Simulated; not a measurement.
# TiCl2: the cost of one run

Method: DFT PBE+U, scalar-relativistic, plane waves, PAW.

### 1 The system as given

It takes space group Fm-3m (No. 225, cubic). The conventional cell has a = 5.983 Å, b = 5.983 Å, c = 5.983 Å, α = 90.00°, β = 90.00°, γ = 90.00°. Ti (site symmetry m-3m) has 8 Cl at 2.59 Å as nearest neighbours. Cl (site symmetry -43m) is surrounded by 4 Ti at 2.59 Å.

Structure file:

```
Ti Cl
1.0
     0.00000    2.99142    2.99142
     2.99142    0.00000    2.99142
     5.98284    5.98284    0.00000
Ti Cl
2 4
Cartesian
  0.0000 2.9914 2.9914
  2.9914 5.9828 2.9914
  1.4957 1.4957 1.4957
  4.4871 4.4871 4.4871
  4.4871 4.4871 1.4957
  7.4786 7.4786 4.4871
```

### 2 Volume dafm0: 0.8 V/V0

File input.yaml:

```yaml
crystal:
  lattice:
    - [0.0, 2.9914215892, 2.9914215892]
    - [2.9914215892, 0.0, 2.9914215892]
    - [5.9828431783, 5.9828431783, 0.0]
  atoms:
    - { symbol: Ti, position: [1.0, 0.0, 0.0], spin: 1.0 }
    - { symbol: Cl, position: [0.25, 0.25, 0.125] }
    - { symbol: Cl, position: [0.75, 0.75, 0.375] }
    - { symbol: Ti, position: [1.0, 0.0, 0.5], spin: -1.0 }
    - { symbol: Cl, position: [0.25, 0.25, 0.625] }
    - { symbol: Cl, position: [0.75, 0.75, 0.875] }
basis:
  ecutwfc: 420
kpoints:
  mp_grid: { grid: [6, 6, 3] }
hamiltonian:
  xc: pbe
  hubbard: { sites: [{ species: Ti, l: d, u_eff: 4.0 }] }
scf:
  occupations: { method: gaussian, width: 0.02 }
output:
  forces: true
  stress: true
  eigenvalues: true
  populations: true
magnetization:
  spin_polarized: true
```

The run is started by

```
dft run input.yaml --threads 1 --pin off --max-ram 2560MiB --backend cpu --events-out ev --progress --plain --runs-dir out
```

**Question.** How long does this run take on 1 thread of AMD EPYC (Zen 3), shared host, and how much memory does it need?

About 26 s, with a peak of 0.5 GiB.
